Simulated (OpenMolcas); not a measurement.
**Nb²⁺ among point charges: CASSCF and CASPT2 levels and susceptibility**

Aim: the splitting of the states of Nb²⁺ in the field of 3 point charges, its lowest levels with spin-orbit coupling and its magnetic susceptibility.

Method: state-averaged CASSCF and CASPT2, spin-orbit coupling by RASSI with atomic mean-field integrals. Code: OpenMolcas 26.06.

## 1. What is computed

```
Species                           : Nb²⁺ (niobium, Z = 41, 39 electrons)
Basis                             : ANO-RCC-VTZP [7s6p4d2f1g], 68 functions
Scalar Hamiltonian                : DKH2, point nucleus
Inactive shells                   : 1s 2s 2p 3s 3p 3d 4s 4p
Active space                      : 3 electrons in 5 orbitals (4d)
Some configurations of this space : 4d³
Orbitals                          : optimised for each spin and parity, averaged over all roots
```

The outer shells:

4d3
```
4d [↑ ][↑ ][↑ ][  ][  ]
```

The ion sits among 3 point charges of -1 e arranged as a planar triangle (D3h), 1.9 Å from the ion.

The work runs as a chain of OpenMolcas steps in one folder; each step below is one input file. The outputs are cut to the sections that carry results. Labels, J, g values, rates, χT and fits are worked out afterwards by a script from the matrices that RASSI stores.

## 2. Basis and integrals

a.inp

```
&GATEWAY
Coord
1

Nb 0.0 0.0 0.0
Basis=ANO-RCC-VTZP
Group=NoSym
NoMove
AngMom=0.0 0.0 0.0
AMFI
XField
3 Angstrom 0
1.900000 0.000000 0.000000 -1.000000
-0.950000 1.645448 0.000000 -1.000000
-0.950000 -1.645448 0.000000 -1.000000
&SEWARD
```

On the command line:

```bash
$ OMP_NUM_THREADS=1 MOLCAS_MEM=1689 MOLCAS_PROJECT=a pymolcas a.inp > a.log
```

What it wrote:

```text
Basis set label: NB.ANO-RCC...7S6P4D2F1G.

      Electronic valence basis set:
      ------------------
      Associated Effective Charge  41.000000 au
      Associated Actual Charge     41.000000 au
      Nuclear Model: Point charge

      Shell  nPrim  nBasis  Cartesian Spherical Contaminant
         s      21       7        X
         p      18       6        X
         d      13       4                 X
         f       6       2                 X
         g       4       1                 X
                  Relativistic Douglas-Kroll-Hess integrals:
                    - DKH order of Hamiltonian: 2
                    - DKH order of Properties : 0
                  Atomic mean-field integrals
```

## 3. CASSCF: quartets, 10 roots

a.inp

```
&RASSCF
FileOrb=start.orb
Symmetry=1
Spin=4
nActEl=3 0 0
Inactive=18
Ras2=5
CIRoot=10 10 1
SDav=10
CIMx=300
Iter=120 100
PrWF=0.3
OrbListing=Nothing
MaxOrb=0
>>> COPY $Project.JobIph JOB001
```

On the command line:

```bash
$ OMP_NUM_THREADS=1 MOLCAS_MEM=1689 MOLCAS_PROJECT=a pymolcas a.inp > a.log
```

start.orb holds the contracted functions of the basis, ordered by shell, or the orbitals of the step before.

What it wrote, cut to the lines that bear on the results:

```text
[...]
      Number of active orbitals                  5
[...]
      Spin quantum number                      1.5
[...]
      Active orbitals                            5
[...]
      Number of CSFs                            10
      Number of root(s) required                10
[...]
      Convergence after 15 iterations
[...]
      Natural orbitals and occupation numbers for root  1
      sym 1:   0.039657   0.960343   1.000000   0.960343   0.039657
      Natural orbitals and occupation numbers for root  2
      sym 1:   0.500000   0.500000   1.000000   0.500000   0.500000
      Natural orbitals and occupation numbers for root  3
      sym 1:   0.500000   0.500000   1.000000   0.500000   0.500000
::    RASSCF root number  1 Total energy:  -3817.86239520
::    RASSCF root number  2 Total energy:  -3817.83859351
::    RASSCF root number  3 Total energy:  -3817.83762691
[...]
::    RASSCF root number  7 Total energy:  -3817.81357822
::    RASSCF root number  8 Total energy:  -3817.76828965
::    RASSCF root number  9 Total energy:  -3817.72994090
::    RASSCF root number 10 Total energy:  -3817.72994090
```

## 4. Reference wave functions, doublets, 40 roots

a.inp

```
&RASSCF
FileOrb=start.orb
Symmetry=1
Spin=2
nActEl=3 0 0
Inactive=18
Ras2=5
CIRoot=40 40 1
SDav=40
CIMx=300
Iter=120 100
PrWF=0.3
OrbListing=Nothing
MaxOrb=0
>>> COPY $Project.JobIph JOB002
```

On the command line:

```bash
$ OMP_NUM_THREADS=1 MOLCAS_MEM=1689 MOLCAS_PROJECT=a pymolcas a.inp > a.log
```

What it wrote, cut to the lines that bear on the results:

```text
[...]
      Number of active orbitals                  5
[...]
      Spin quantum number                      0.5
[...]
      Active orbitals                            5
[...]
      Number of CSFs                            40
      Number of root(s) required                40
[...]
      Convergence after 10 iterations
[...]
      Natural orbitals and occupation numbers for root  1
      sym 1:   0.051723   0.977099   0.942356   0.051723   0.977099
      Natural orbitals and occupation numbers for root  2
      sym 1:   0.048139   0.931249   1.441737   0.509661   0.069214
      Natural orbitals and occupation numbers for root  3
      sym 1:   0.048248   0.931249   1.441739   0.509661   0.069103
::    RASSCF root number  1 Total energy:  -3817.81084691
::    RASSCF root number  2 Total energy:  -3817.80955568
::    RASSCF root number  3 Total energy:  -3817.80955568
[...]
::    RASSCF root number 27 Total energy:  -3817.70750952
::    RASSCF root number 28 Total energy:  -3817.70175765
::    RASSCF root number 29 Total energy:  -3817.70175764
::    RASSCF root number 30 Total energy:  -3817.69699001
```

## 5. State interaction with spin-orbit coupling

a.inp

```
&RASSI
NrOfJobIphs=2 10 40
1 2 3 4 5 6 7 8 9 10
1 2 3 4 5 6 7 8 9 10 11 12 13 14 15 16 17 18 19 20 21 22 23 24 25 26 27
28 29 30 31 32 33 34 35 36 37 38 39 40
IphNames
JOB001
JOB002
EJob
SpinOrbit
DIPRint=1.0
SOCoupling=1000.0
Subsets=2
Property=9
'ANGMOM' 1 'ANGMOM' 2 'ANGMOM' 3 'MLTPL  1' 1 'MLTPL  1' 2 'MLTPL  1' 3
'AMFI' 1 'AMFI' 2 'AMFI' 3
SOProperty=3
'ANGMOM' 1 'ANGMOM' 2 'ANGMOM' 3
```

What it wrote:

```text
SPIN-FREE ENERGIES:
  (Shifted by EMIN (a.u.) =      -3817.8623951973)

 SF State       Relative EMIN(au)   Rel lowest level(eV)    D:o, cm**(-1)      L_eff

     1             0.0000000000        0.0000000000              0.0000         1.9
     2             0.0238016824        0.6476767742           5223.8655         2.8
     3             0.0247682858        0.6739793909           5436.0104         2.8
     4             0.0382893212        1.0419055093           8403.5347         2.5
     5             0.0382893246        1.0419056001           8403.5354         2.5
     6             0.0488169715        1.3283774675          10714.0868         2.8
     7             0.0488169777        1.3283776348          10714.0882         2.8
    11             0.0515482912        1.4027004634          11313.5422         4.3
    12             0.0528395181        1.4378365354          11596.9338         4.0
    13             0.0528395186        1.4378365501          11596.9339         4.0
    14             0.0539565986        1.4682338463          11842.1046         3.0
    15             0.0539565997        1.4682338762          11842.1048         3.0
    16             0.0642685193        1.7488355029          14105.3096         2.0
    17             0.0642685225        1.7488355889          14105.3103         2.0
    18             0.0709648776        1.9310526931          15574.9903         3.6
    19             0.0719559501        1.9580211497          15792.5056         3.6
    20             0.0723671070        1.9692093000          15882.7441         4.2
    21             0.0723671131        1.9692094673          15882.7455         4.2
    22             0.0747249655        2.0333698988          16400.2343         3.4
    23             0.0827331873        2.2512847158          18157.8358         3.3
    24             0.0827331918        2.2512848374          18157.8368         3.3
     8             0.0941055479        2.5607424122          20653.7804         2.2
    25             0.0965613895        2.6275692662          21192.7754         4.5
    26             0.0985987361        2.6830082915          21639.9213         3.9
    27             0.0985987361        2.6830082915          21639.9213         3.9
    28             0.0993134210        2.7024558573          21796.7765         4.5
    29             0.1053314250        2.8662140899          23117.5757         1.0
    30             0.1092934127        2.9740252662          23987.1315         3.1
    31             0.1092934170        2.9740253848          23987.1324         3.1
    32             0.1122401778        3.0542108314          24633.8717         2.8
    33             0.1122401796        3.0542108794          24633.8720         2.8
    34             0.1197218844        3.2577984387          26275.9164         2.0
     9             0.1324542968        3.6042650311          29070.3580         1.5
    10             0.1324542990        3.6042650897          29070.3584         1.5
    35             0.1352412430        3.6801016984          29682.0219         4.6
    36             0.1352412445        3.6801017406          29682.0223         4.6
    37             0.1548856754        4.2146539375          33993.4765         3.1
    38             0.1606375494        4.3711704033          35255.8669         2.9
    39             0.1606375534        4.3711705107          35255.8678         2.9
    40             0.1654051886        4.5009044734          36302.2428         4.7
Eigenvalues of complex Hamiltonian:
   -----------------------------------
  (Shifted by EMIN (a.u.) =      -3817.8623951973)

 SO State       Relative EMIN(au)   Rel lowest level(eV)    D:o, cm**(-1)     J-value

     1            -0.0002938640        0.0000000000              0.0000         2.4
     2            -0.0002938640        0.0000000000              0.0000         2.4
     3            -0.0002892111        0.0001266117              1.0212         2.1
     4            -0.0002892111        0.0001266117              1.0212         2.1
     5             0.0202657209        0.5594548062           4512.3073         1.4
     6             0.0202657209        0.5594548062           4512.3073         1.4
     7             0.0227161326        0.6261339064           5050.1105         1.9
     8             0.0227161326        0.6261339064           5050.1105         1.9
     9             0.0253714604        0.6983890567           5632.8876         1.9
    10             0.0253714604        0.6983890567           5632.8876         1.9
    11             0.0277346977        0.7626960202           6151.5583         1.5
    12             0.0277346977        0.7626960202           6151.5583         1.5
    13             0.0369084379        1.0123262061           8164.9615         2.7
    14             0.0369084379        1.0123262061           8164.9615         2.7
    15             0.0373147792        1.0233833167           8254.1431         2.7
    16             0.0373147792        1.0233833167           8254.1431         2.7
    17             0.0380610444        1.0436902276           8417.9294         2.7
    18             0.0380610444        1.0436902276           8417.9294         2.7
    19             0.0390408402        1.0703518288           8632.9697         2.4
    20             0.0390408402        1.0703518288           8632.9697         2.4
    21             0.0462847101        1.2674675706          10222.8154         2.7
    22             0.0462847101        1.2674675706          10222.8154         2.7
    23             0.0480298846        1.3149561885          10605.8369         3.1
    24             0.0480298846        1.3149561885          10605.8369         3.1
    25             0.0496017080        1.3577276810          10950.8123         3.0
    26             0.0496017080        1.3577276810          10950.8123         3.0
    27             0.0501790717        1.3734385489          11077.5290         3.7
    28             0.0501790717        1.3734385489          11077.5290         3.7
    29             0.0510127851        1.3961250467          11260.5079         2.5
    30             0.0510127851        1.3961250467          11260.5079         2.5
    31             0.0518868866        1.4199105607          11452.3510         3.3
    32             0.0518868866        1.4199105607          11452.3510         3.3
    33             0.0530912031        1.4526816823          11716.6679         4.5
    34             0.0530912031        1.4526816823          11716.6679         4.5
    35             0.0544511781        1.4896884860          12015.1479         2.6
    36             0.0544511781        1.4896884860          12015.1479         2.6
    37             0.0547185017        1.4969627306          12073.8187         3.0
    38             0.0547185017        1.4969627306          12073.8187         3.0
    39             0.0643115005        1.7580015275          14179.2386         2.1
    40             0.0643115005        1.7580015275          14179.2386         2.1
    41             0.0653457970        1.7861461682          14406.2404         2.0
Weights of the five most important spin-orbit-free states for each spin-orbit state.

 SO State  Total energy (au)           Spin-free states, spin, and weights
 -------------------------------------------------------------------------------------------------------
    1        -0.000294       1 1.5  0.9937    4 1.5  0.0023    5 1.5  0.0023   22 0.5  0.0005   17 0.5  0.0004
    2        -0.000294       1 1.5  0.9937    4 1.5  0.0023    5 1.5  0.0023   22 0.5  0.0005   17 0.5  0.0004
    3        -0.000289       1 1.5  0.9947   16 0.5  0.0014   17 0.5  0.0014    5 1.5  0.0010    4 1.5  0.0010
    4        -0.000289       1 1.5  0.9947   16 0.5  0.0014   17 0.5  0.0014    5 1.5  0.0010    4 1.5  0.0010
    5         0.020266       2 1.5  0.5581    3 1.5  0.4300   14 0.5  0.0040   15 0.5  0.0040    6 1.5  0.0014
    6         0.020266       2 1.5  0.5581    3 1.5  0.4300   14 0.5  0.0040   15 0.5  0.0040    6 1.5  0.0014
    7         0.022716       2 1.5  0.6755    3 1.5  0.3162    6 1.5  0.0018    7 1.5  0.0018   14 0.5  0.0014
    8         0.022716       2 1.5  0.6755    3 1.5  0.3162    6 1.5  0.0018    7 1.5  0.0018   14 0.5  0.0014
    9         0.025371       3 1.5  0.6770    2 1.5  0.3181    6 1.5  0.0014    7 1.5  0.0014   18 0.5  0.0009
   10         0.025371       3 1.5  0.6770    2 1.5  0.3181    6 1.5  0.0014    7 1.5  0.0014   18 0.5  0.0009
   11         0.027735       3 1.5  0.5629    2 1.5  0.4351   26 0.5  0.0009   27 0.5  0.0009   36 0.5  0.0001
   12         0.027735       3 1.5  0.5629    2 1.5  0.4351   26 0.5  0.0009   27 0.5  0.0009   36 0.5  0.0001
```

These steps: 13 s of run time, 1 thread, shared host.

Spin-free states, with their symmetry labels:

| state | degeneracy | E (cm-1) | free-ion L (%) |
| --- | --- | --- | --- |
| 4A2 | 1 | 0 | P (58) |
| 4A1 | 1 | 5224 | F (100) |
| 4A2 | 1 | 5436 | F (100) |
| 4E | 2 | 8404 | F (80) |
| 4E | 2 | 10714 | F (100) |
| 2A2 | 1 | 11314 | H (80) |
| 2E | 2 | 11597 | H (65) |
| 2E | 2 | 11842 | F (38) |
| 2E | 2 | 14105 | D (45) |
| 2A1 | 1 | 15575 | G (83) |
| 2A2 | 1 | 15793 | G (83) |
| 2E | 2 | 15883 | H (59) |
| 2A1 | 1 | 16400 | G (82) |
| 2E | 2 | 18158 | G (67) |
| 4A2 | 1 | 20654 | F (58) |
| 2A1 | 1 | 21193 | H (90) |
| 2E | 2 | 21640 | G (87) |
| 2A2 | 1 | 21797 | H (90) |
| 2A2 | 1 | 23118 | P (99) |
| 2E | 2 | 23987 | D (51) |
| 2E | 2 | 24634 | D (36) |
| 2A1 | 1 | 26276 | D (96) |
| 4E | 2 | 29070 | P (80) |
| doublet | 2 | 29682 | H (87) |

With spin-orbit coupling:

```
E (cm-1)  Degeneracy  2S+1                g
     0.0           2     4   2.00 3.75 3.75
     1.0           2     4   0.00 0.00 6.00
    4512           2     4   0.00 0.00 0.22
    5050           2     4   1.40 1.40 3.43
    5633           2     4   1.39 1.39 7.42
    6152           2     4  0.00 0.00 11.77
    8165           2     4   0.01 0.01 4.16
    8254           2     4   0.15 0.15 0.24
    8418           2     4   0.00 0.00 3.75
    8633           2     4   0.00 0.00 7.77
   10223           2     4   0.00 0.00 2.05
   10606           2     4   0.00 0.00 1.93
   10951           2     4   0.01 0.01 5.84
   11078           2     2   1.17 3.12 3.12
   11261           2     4   0.01 0.01 9.80
   11452           2     2   0.00 0.00 2.86
   11717           2     2   0.78 5.01 5.01
   12015           2     2   0.00 0.00 5.95
   12074           2     2   0.00 0.00 3.12
   14179           2     2   0.00 0.00 3.75
   14406           2     2   0.06 0.35 0.35
   15262           2     2   0.27 0.27 3.81
   15537           2     2   0.00 0.00 1.86
   16187           2     2   0.23 0.23 7.49
```

The table of states holds 24 of 33 computed; the rest, higher up, is left out. Principal g values are given for doublets only; a zero marks a field direction without first-order Zeeman splitting.

Powder χT (cm³ K/mol): 1.68 at 2 K, 1.71 at 5 K, 1.72 at 10 K, 1.73 at 20 K, 1.73 at 50 K, 1.74 at 100 K, 1.74 at 150 K, 1.75 at 200 K, 1.75 at 250 K, 1.76 at 300 K.

Orbitals of the lowest block (energies include the constant potential of the surroundings):

```
shell     space  energy (hartree)  mean occupation  ⟨r²⟩ (bohr²)
   1s  inactive         -701.1208            2.000       0.00172
   2s  inactive         -100.6967            2.000        0.0292
   2p  inactive          -89.7128            6.000        0.0231
   3s  inactive          -17.8814            2.000         0.222
   3p  inactive          -14.1805            6.000         0.228
   3d  inactive           -8.1130           10.000         0.224
   4s  inactive           -2.5397            2.000          1.53
   4p  inactive           -1.4548            6.000          1.91
   4d      RAS2                              3.000          4.90
```

## 6. CASPT2: IPEA 0.25, imaginary shift 0.1 (closed shells correlated: 4s 4p)

a.inp

```
>>> COPY JOB001 $Project.JobIph
&CASPT2
Multistate=10 1 2 3 4 5 6 7 8 9 10
NoMult
Frozen=14
IPEA=0.25
Imaginary=0.1
MaxIter=60
WThr=0.0 0.3 0.05
PrWF=0.5
NoMix
>>> COPY JOB002 $Project.JobIph
&CASPT2
Multistate=40 1 2 3 4 5 6 7 8 9 10 11 12 13 14 15 16 17 18 19 20 21 22
23 24 25 26 27 28 29 30 31 32 33 34 35 36 37 38 39 40
NoMult
Frozen=14
IPEA=0.25
Imaginary=0.1
MaxIter=60
WThr=0.0 0.3 0.05
PrWF=0.5
NoMix
```

What it wrote, cut to the lines that bear on the results:

```text
[...]
      Active orbitals                            5
[...]
      E2 (Variational):          -0.2877986387
      Total energy:           -3818.1501938359
[...]
::    CASPT2 Root  1     Total energy:  -3818.15019384
::    CASPT2 Root  2     Total energy:  -3818.12517320
[...]
::    CASPT2 Root 27     Total energy:  -3818.01460503
::    CASPT2 Root 28     Total energy:  -3818.01375438
::    CASPT2 Root 29     Total energy:  -3818.01414870
::    CASPT2 Root 30     Total energy:  -3817.99441148
```

This run took 16 s in all on 1 thread, shared host.

SS-CASPT2: lowest energy less the reference's lowest, -0.2878 hartree; reference weights 0.902 to 0.942.

Spin-free states, with their symmetry labels:

| state | degeneracy | E (cm-1) | free-ion L (%) |
| --- | --- | --- | --- |
| 4A2 | 1 | 0 | P (58) |
| 4A1 | 1 | 5491 | F (100) |
| 4A2 | 1 | 5548 | F (100) |
| 2E | 2 | 7824 | H (65) |
| 4E | 2 | 7998 | F (80) |
| 2A2 | 1 | 8471 | H (80) |
| 2E | 2 | 8903 | F (38) |
| 2E | 2 | 11303 | D (45) |
| 4E | 2 | 11921 | F (100) |
| 2E | 2 | 12499 | H (59) |
| 2A1 | 1 | 13051 | G (83) |
| 2A2 | 1 | 13082 | G (83) |
| 2A1 | 1 | 13158 | G (82) |
| 2E | 2 | 14678 | G (67) |
| 2A1 | 1 | 18802 | H (90) |
| 2A2 | 1 | 18902 | H (90) |
| 2E | 2 | 18998 | D (36) |
| 2E | 2 | 20165 | G (87) |
| 2A2 | 1 | 20351 | P (99) |
| 4A2 | 1 | 20449 | F (58) |
| 2E | 2 | 21768 | D (51) |
| 2A1 | 1 | 22767 | D (96) |
| doublet | 2 | 27360 | H (87) |
| 4E | 2 | 28136 | P (80) |

With spin-orbit coupling:

```
E (cm-1)  Degeneracy  2S+1                g
       0           2     4   0.00 0.00 5.99
       4           2     4   2.00 3.74 3.74
    4680           2     4   0.00 0.00 0.14
    5250           2     4   0.39 0.39 3.81
    5810           2     4   0.39 0.39 7.79
    6340           2     4  0.00 0.00 11.81
    7530           2     2   0.17 2.28 2.28
    7740           2     4   0.05 0.05 4.09
    7900           2     2   0.00 0.00 3.72
    7930           2     4   0.16 0.33 0.33
    8000           2     4   0.00 0.00 3.73
    8190           2     4   0.00 0.00 7.65
    8620           2     2   1.83 4.26 4.26
    9000           2     2   0.00 0.00 2.30
    9130           2     2   0.00 0.00 6.07
   10950           2     4   0.16 0.16 1.12
   11150           2     2   0.00 0.00 3.33
   11960           2     4   0.00 0.00 2.28
   12070           2     4   0.04 0.04 5.56
   12070           2     2   0.35 0.35 1.00
   12250           2     2   0.00 0.00 1.88
   12320           2     4   0.06 0.06 9.52
   12570           2     2   0.01 0.01 4.71
   13330           2     2   1.17 1.17 1.82
```

Powder χT (cm³ K/mol): 1.52 at 2 K, 1.68 at 5 K, 1.72 at 10 K, 1.72 at 20 K, 1.72 at 50 K, 1.73 at 100 K, 1.74 at 150 K, 1.74 at 200 K, 1.75 at 250 K, 1.75 at 300 K.

## 7. The methods side by side

A. CASSCF
B. SS-CASPT2, IPEA 0.25, imaginary shift 0.1 (closed shells correlated: 4s 4p)

| method | ground state | first state of that spin (cm-1) | first gap with spin-orbit (cm-1) | χT at 300 K |
| --- | --- | --- | --- | --- |
| A | 4A2 | 4A1 5224 | 1.0 | 1.76 |
| B | 4A2 | 4A1 5491 | 4.0 | 1.75 |

## 8. Summary of results

| quantity | value |
| --- | --- |
| method | SS-CASPT2, IPEA 0.25, imaginary shift 0.1 (closed shells correlated: 4s 4p) |
| spin-free ground state | 4A2, 1-fold in its orbital part |
| first state of the same spin within the active space | 4A1 at 5490 cm⁻¹ |
| lowest level | 2-fold, g = 0.00, 0.00, 5.99 |
| next level | 4.0 cm⁻¹ |
| χT at 300 K | 1.75 cm³ K/mol |
| effective moment at 300 K | 3.74 μB |

Cost by method:

```csv
method,time of its own steps,time with the reference
A. CASSCF,13 s,13 s
"B. SS-CASPT2, IPEA 0.25, imaginary shift 0.1, +4s 4p",16 s,29 s
```

Times are of one thread on a shared host.

What this shows: The spin-free ground state (4A2) comes to 58 % from free-ion P terms and keeps the highest spin of the shell. χT at 300 K is 1.75, against 1.88 cm³ K/mol for the spin alone; near agreement at one temperature doesn't show that the orbital moment is quenched. CASPT2 does not keep the components of a term degenerate, and the means are used. Point charges leave out covalency, so the field and the spin state can differ from those of real complexes. Point charges carry no covalency, so the field is a model and not that of real ligands.
